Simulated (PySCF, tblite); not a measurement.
# C₃BF₄O₄−: geometry, infrared bands and NMR shifts

What infrared bands and NMR shifts should C₃BF₄O₄− (`O=C1O[B-](F)(C(F)(F)F)OC1=O`) show?

The runs use tblite 0.8.0 and PySCF 2.14.0, with density-fitted response routines of our own; the level of theory stands in each step. All values are computed, except where a source is named. Atoms count from 0, in the outputs and in this text.

## (1) The starting structure

12 atoms, charge -1, multiplicity 1; geometry from: force field or distance geometry start.

Bonds of the start (Å): O0–C1 1.26, C1–O2 1.38, O2–B3 1.49, B3–F4 1.44, B3–C5 1.60, C5–F6 1.39, C5–F7 1.38, C5–F8 1.37, B3–O9 1.49, O9–C10 1.39, C10–O11 1.26, C10–C1 1.48.

## (2) Optimising the geometry with GFN2-xTB

Job settings and geometry (Å):

```
{"job": {"kind": "relax", "xc": "GFN2-xTB", "basis": "xTB"}, "charge": -1, "multiplicity": 1}
O      1.945600     1.423400    -1.252700
C      1.271200     0.447800    -0.813300
O      0.270600    -0.283300    -1.418000
B     -0.480500    -0.869500    -0.277900
F     -1.216500    -2.059900    -0.625600
C     -1.415500     0.297100     0.301700
F     -0.585400     1.152000     1.017100
F     -2.366800    -0.237100     1.141700
F     -1.963000     1.043600    -0.710100
O      0.632000    -1.140700     0.683100
C      1.531600    -0.089700     0.540700
O      2.378000     0.315500     1.387200
```

The run is started by

```console
$ OMP_NUM_THREADS=1 python probes_run.py task.json out
```

The driver reads the jobs from task.json and runs them one after another.

The log of the run:

```text
step      E/eV     max force
  0   -1176.38896    4.650
  1   -1176.85870    5.197
  2   -1177.18829    1.143
  3   -1177.28405    0.659
  4   -1177.34685    0.538
  5   -1177.36269    0.502
  6   -1177.39661    0.551
  7   -1177.42001    0.596
  8   -1177.43754    0.293
  9   -1177.44621    0.235
 10   -1177.45436    0.239
 11   -1177.46517    0.310
 12   -1177.47889    0.346
 13   -1177.49416    0.429
 14   -1177.50965    0.482
 15   -1177.52652    0.422
 16   -1177.54347    0.378
 17   -1177.55801    0.317
 18   -1177.56876    0.299
 19   -1177.57750    0.343
 20   -1177.58871    0.345
 21   -1177.60506    0.395
 22   -1177.62230    0.412
 23   -1177.62839    0.886
 24   -1177.64154    0.387
 25   -1177.65147    0.286
 26   -1177.65815    0.225
 27   -1177.66576    0.224
 28   -1177.66732    0.174
 29   -1177.66940    0.085
 30   -1177.66994    0.067
 31   -1177.67050    0.067
 32   -1177.67078    0.046
 33   -1177.67095    0.028
 34   -1177.67102    0.028
 35   -1177.67107    0.021
 36   -1177.67113    0.023
 37   -1177.67121    0.026
 38   -1177.67130    0.031
 39   -1177.67138    0.029
 40   -1177.67146    0.021
 41   -1177.67152    0.021
 42   -1177.67157    0.023
 43   -1177.67163    0.023
 44   -1177.67171    0.028
 45   -1177.67185    0.037
 46   -1177.67206    0.048
 47   -1177.67226    0.045
 48   -1177.67243    0.035
 49   -1177.67256    0.037
 50   -1177.67272    0.039
 51   -1177.67290    0.045
 52   -1177.67307    0.032
 53   -1177.67318    0.021
 54   -1177.67322    0.017
 55   -1177.67326    0.016
 56   -1177.67329    0.022
 57   -1177.67334    0.024
 58   -1177.67342    0.027
 59   -1177.67353    0.033
 60   -1177.67367    0.036
 61   -1177.67383    0.032
 62   -1177.67396    0.032
 63   -1177.67406    0.022
 64   -1177.67411    0.023
 65   -1177.67417    0.021
 66   -1177.67424    0.028
 67   -1177.67433    0.033
 68   -1177.67442    0.029
 69   -1177.67449    0.030
 70   -1177.67454    0.029
 71   -1177.67460    0.026
 72   -1177.67468    0.022
 73   -1177.67476    0.022
 74   -1177.67482    0.020
 75   -1177.67485    0.012
 76   -1177.67486    0.010
 77   -1177.67486    0.004
```

Relaxation path: (not every step is listed)

| step | energy from step 0 (eV) | largest force (eV/Å) |
| --- | --- | --- |
| 0 | 0.0000 | 4.6505 |
| 1 | -0.4697 | 5.1966 |
| 2 | -0.7993 | 1.1431 |
| 3 | -0.8951 | 0.6589 |
| 4 | -0.9579 | 0.5381 |
| 5 | -0.9737 | 0.5017 |
| 6 | -1.0077 | 0.5513 |
| 7 | -1.0311 | 0.5956 |
| 8 | -1.0486 | 0.2927 |
| 14 | -1.1207 | 0.4816 |
| 20 | -1.1997 | 0.3448 |
| 26 | -1.2692 | 0.2246 |
| 32 | -1.2818 | 0.0457 |
| 38 | -1.2823 | 0.0312 |
| 44 | -1.2828 | 0.0278 |
| 50 | -1.2838 | 0.0390 |
| 56 | -1.2843 | 0.0220 |
| 62 | -1.2850 | 0.0324 |
| 68 | -1.2855 | 0.0287 |
| 72 | -1.2857 | 0.0221 |
| 73 | -1.2858 | 0.0220 |
| 74 | -1.2859 | 0.0202 |
| 75 | -1.2859 | 0.0115 |
| 76 | -1.2859 | 0.0100 |
| 77 | -1.2859 | 0.0042 |

Close pairs (by a distance rule), those that changed most:

| bond | before (Å) | after (Å) | change (Å) |
| --- | --- | --- | --- |
| O9–C10 | 1.391 | 1.314 | -0.077 |
| C1–C10 | 1.480 | 1.548 | +0.068 |
| C1–O2 | 1.379 | 1.314 | -0.065 |
| B3–F4 | 1.442 | 1.377 | -0.065 |
| B3–C5 | 1.603 | 1.666 | +0.063 |
| O0–C1 | 1.265 | 1.204 | -0.061 |
| C10–O11 | 1.264 | 1.204 | -0.060 |
| C5–F6 | 1.390 | 1.359 | -0.031 |

The end geometry stands in the next job.

## (3) Infrared spectrum with GFN2-xTB

Job settings and geometry (Å):

```
{"job": {"kind": "ir", "xc": "GFN2-xTB", "basis": "xTB"}, "charge": -1, "multiplicity": 1}
O      2.407995     1.019711    -1.457852
C      1.562786     0.411960    -0.852603
O      0.328454     0.205437    -1.252677
B     -0.413699    -0.590584    -0.239268
F     -0.851290    -1.785635    -0.766022
C     -1.700684     0.294123     0.341666
F     -1.325248     1.487240     0.872968
F     -2.402248    -0.314165     1.329838
F     -2.631923     0.613191    -0.590916
O      0.577319    -0.812563     0.846992
C      1.726655    -0.258866     0.532873
O      2.723080    -0.270534     1.208974
```

The log of the run:

```text
mode    cm-1     km/mol
  1      29.2      0.02
  2      53.7      2.15
  3      79.8      0.38
  4     154.0      3.72
  5     157.4      2.71
  6     274.1      1.79
  7     296.1      0.19
  8     297.9      0.04
  9     326.1      8.12
 10     327.7     10.76
 11     422.9     37.54
 12     460.1     27.43
 13     472.4      5.76
 14     510.5     14.46
 15     605.7      8.51
 16     630.5      0.18
 17     633.6     39.23
 18     697.0      2.78
 19     775.2      0.22
 20     827.0    127.88
 21     845.1    230.57
 22     900.6    176.18
 23    1015.6     44.77
 24    1020.9    292.69
 25    1030.2    575.54
 26    1172.5    150.54
 27    1173.6     64.70
 28    1276.5    419.53
 29    1760.0    177.60
 30    1817.0    821.50
```

Which atoms move in the most intense modes:

| cm⁻¹ | km/mol | atoms |
| --- | --- | --- |
| 845 | 230.6 | B3 41 %, O2 23 %, O9 23 % |
| 901 | 176.2 | B3 37 %, O9 16 %, O2 16 % |
| 1021 | 292.7 | C5 74 %, F7 13 %, F8 13 % |
| 1030 | 575.5 | B3 60 %, F4 19 %, C5 13 % |
| 1172 | 150.5 | C10 25 %, C1 25 %, O2 20 %, O9 20 % |
| 1276 | 419.5 | C10 30 %, C1 30 %, O9 18 %, O2 18 % |
| 1760 | 177.6 | C10 32 %, C1 32 %, O11 17 %, O0 17 % |
| 1817 | 821.5 | C1 32 %, C10 32 %, O0 17 %, O11 17 % |

## (4) NMR shieldings: PBE0/pcSseg-1

The job, as its differences from that of step 3:

```diff
@@ -1,2 +1,2 @@
-{"job": {"kind": "ir", "xc": "GFN2-xTB", "basis": "xTB"}, "charge": -1, "multiplicity": 1}
+{"job": {"kind": "nmr", "xc": "PBE0", "basis": "pcSseg-1"}, "charge": -1, "multiplicity": 1}
 O      2.407995     1.019711    -1.457852
```

With the program's defaults for keys left out, this is: GIAO PBE0/pcSseg-1 NMR shielding, non-relativistic, gas phase.

The log of the run:

```text
coarse grid: 13032 points
cycle   1  E = -838.2485366278  dE =  2.357e+00  |g| = 1.590e+00  |ddm| = 3.339e+00
cycle   2  E = -837.1878894385  dE =  1.061e+00  |g| = 2.961e+00  |ddm| = 2.719e+00
cycle   3  E = -838.6381492437  dE = -1.450e+00  |g| = 4.798e-01  |ddm| = 2.032e+00
cycle   4  E = -838.6768259413  dE = -3.868e-02  |g| = 1.658e-01  |ddm| = 4.184e-01
cycle   5  E = -838.6813142846  dE = -4.488e-03  |g| = 3.512e-02  |ddm| = 1.122e-01
cycle   6  E = -838.6815262804  dE = -2.120e-04  |g| = 1.336e-02  |ddm| = 2.686e-02
cycle   7  E = -838.6815560348  dE = -2.975e-05  |g| = 2.816e-03  |ddm| = 8.698e-03
cycle   8  E = -838.6815573482  dE = -1.313e-06  |g| = 4.522e-04  |ddm| = 2.232e-03
final grid: 136080 points
cycle   9  E = -838.8119911497  dE = -4.579e-05  |g| = 1.453e-02  |ddm| = 2.283e-02
cycle  10  E = -838.8119215510  dE =  6.960e-05  |g| = 2.477e-02  |ddm| = 2.182e-02
cycle  11  E = -838.8120238522  dE = -1.023e-04  |g| = 3.086e-03  |ddm| = 1.493e-02
cycle  12  E = -838.8120255393  dE = -1.687e-06  |g| = 4.827e-04  |ddm| = 2.130e-03
cycle  13  E = -838.8120255741  dE = -3.476e-08  |g| = 1.942e-04  |ddm| = 4.488e-04
cycle  14  E = -838.8120255816  dE = -7.516e-09  |g| = 5.171e-05  |ddm| = 1.540e-04
cycle  15  E = -838.8120255820  dE = -3.738e-10  |g| = 1.281e-05  |ddm| = 3.089e-05
converged SCF energy = -838.8120255820

GIAO shielding tensors (ppm)
atom      isotropic    diamagn.    paramagn.     s11        s22        s33       span
  0 O      -71.418     397.445    -468.863   -322.798   -221.729    330.272    653.070
  1 C       19.966     249.353    -229.387    -67.932     61.544     66.287    134.220
  2 O       81.623     401.240    -319.617   -131.018    134.374    241.513    372.531
  3 B      102.541     186.043     -83.503     95.575     99.819    112.228     16.653
  4 F      356.881     467.783    -110.903    332.996    366.652    370.994     37.998
  5 C       47.422     249.421    -201.999     41.799     42.366     58.102     16.304
  6 F      265.471     476.600    -211.129    162.379    282.425    351.610    189.230
  7 F      266.165     473.544    -207.379    162.335    280.437    355.724    193.389
  8 F      266.181     473.529    -207.348    162.349    280.445    355.749    193.400
  9 O       81.620     401.249    -319.629   -131.016    134.366    241.510    372.526
 10 C       19.957     249.339    -229.382    -67.938     61.531     66.276    134.214
 11 O      -71.452     397.453    -468.905   -322.851   -221.788    330.283    653.133
```

Run time: 54 s. Hardware: 1 thread of Arm Neoverse N1, shared host; peak memory 0.89 GiB.

The references, computed at this level on geometries of the same kind, shield at (ppm): ¹³C TMS 186.9, ¹⁹F CFCl3 170.9, ¹⁷O H2O 336.1, ¹¹B BF3·OEt2 100.1. Their shielding less the atom's gives the shift. The references are single molecules in the gas phase, so shifts against H2O, NH3 or PH3 are not on the usual liquid scales. Atoms listed in one row are averaged.

| atoms | environment | σ (ppm) | δ (ppm) |
| --- | --- | --- | --- |
| C1, C10 | carbonyl carbon | 20.0 | 167.0 |
| C5 | CF3 carbon | 47.4 | 139.5 |
| O0, O11 | carbonyl oxygen | -71.4 | 407.5 |
| O2, O9 | oxygen bonded to C, B, in a 5-membered ring | 81.6 | 254.5 |
| B3 | boron bonded to C, F, 2 O, in a 5-membered ring | 102.5 | -2.5 |
| F6, F7, F8 | fluorine of a CF3 group | 265.9 | -95.0 |
| F4 | fluorine bonded to B | 356.9 | -185.9 |

Charges from the same density, by scheme (e):

| atoms | Mulliken | IAO | Hirshfeld | ESP fit |
| --- | --- | --- | --- | --- |
| O0, O11 | -0.41 | -0.46 | -0.30 | -0.56 |
| C1, C10 | 0.39 | 0.46 | 0.17 | 0.60 |
| O2, O9 | -0.47 | -0.42 | -0.19 | -0.43 |
| B3 | 0.68 | 0.52 | 0.14 | 0.35 |
| F4 | -0.36 | -0.40 | -0.23 | -0.31 |
| C5 | 0.60 | 0.64 | 0.16 | 0.32 |
| F6, F7, F8 | -0.32 | -0.31 | -0.14 | -0.19 |

Mayer bond orders: O0–C1 2.00, C1–O2 1.15, O2–B3 0.82, B3–F4 1.04, B3–C5 0.77, C5–F6 0.92, C5–F7 0.93, C5–F8 0.93, B3–O9 0.82, O9–C10 1.15, C10–O11 2.00, C10–C1 0.93.

Ring of atoms C1, O2, B3, O9, C10: NICS(0) -2.5, NICS(1) -2.9, NICS(1)zz -3.3 ppm.

## (5) Results

| quantity | value |
| --- | --- |
| strongest single infrared mode (GFN2-xTB) | 1817 cm⁻¹, 822 km/mol |
| zero-point energy (GFN2-xTB) | 28.7 kcal/mol |
| ¹³C shifts against TMS (PBE0/pcSseg-1) | 167.0, 139.5 ppm |
| ¹⁷O shifts against H2O (PBE0/pcSseg-1) | 407.5, 254.5 ppm |
| ¹¹B shifts against BF3·OEt2 (PBE0/pcSseg-1) | -2.5 ppm |
| ¹⁹F shifts against CFCl3 (PBE0/pcSseg-1) | -95.0, -185.9 ppm |

Over 77 steps the energy fell by 1.286 eV; of the bonded pairs, O9–C10 changed most, 1.391 to 1.314 Å. All 30 modes are real, so the xTB geometry is a minimum. The strongest single mode, at 1817 cm⁻¹, is carried by C1, C10, O0, O11. GFN2-xTB is a fitted tight-binding method: band positions and strengths are rough. Its intensities can rank the bands wrongly. At PBE0/pcSseg-1: The widest tensor belongs to O0, O11: span 653 ppm, with a paramagnetic part of -469 ppm.
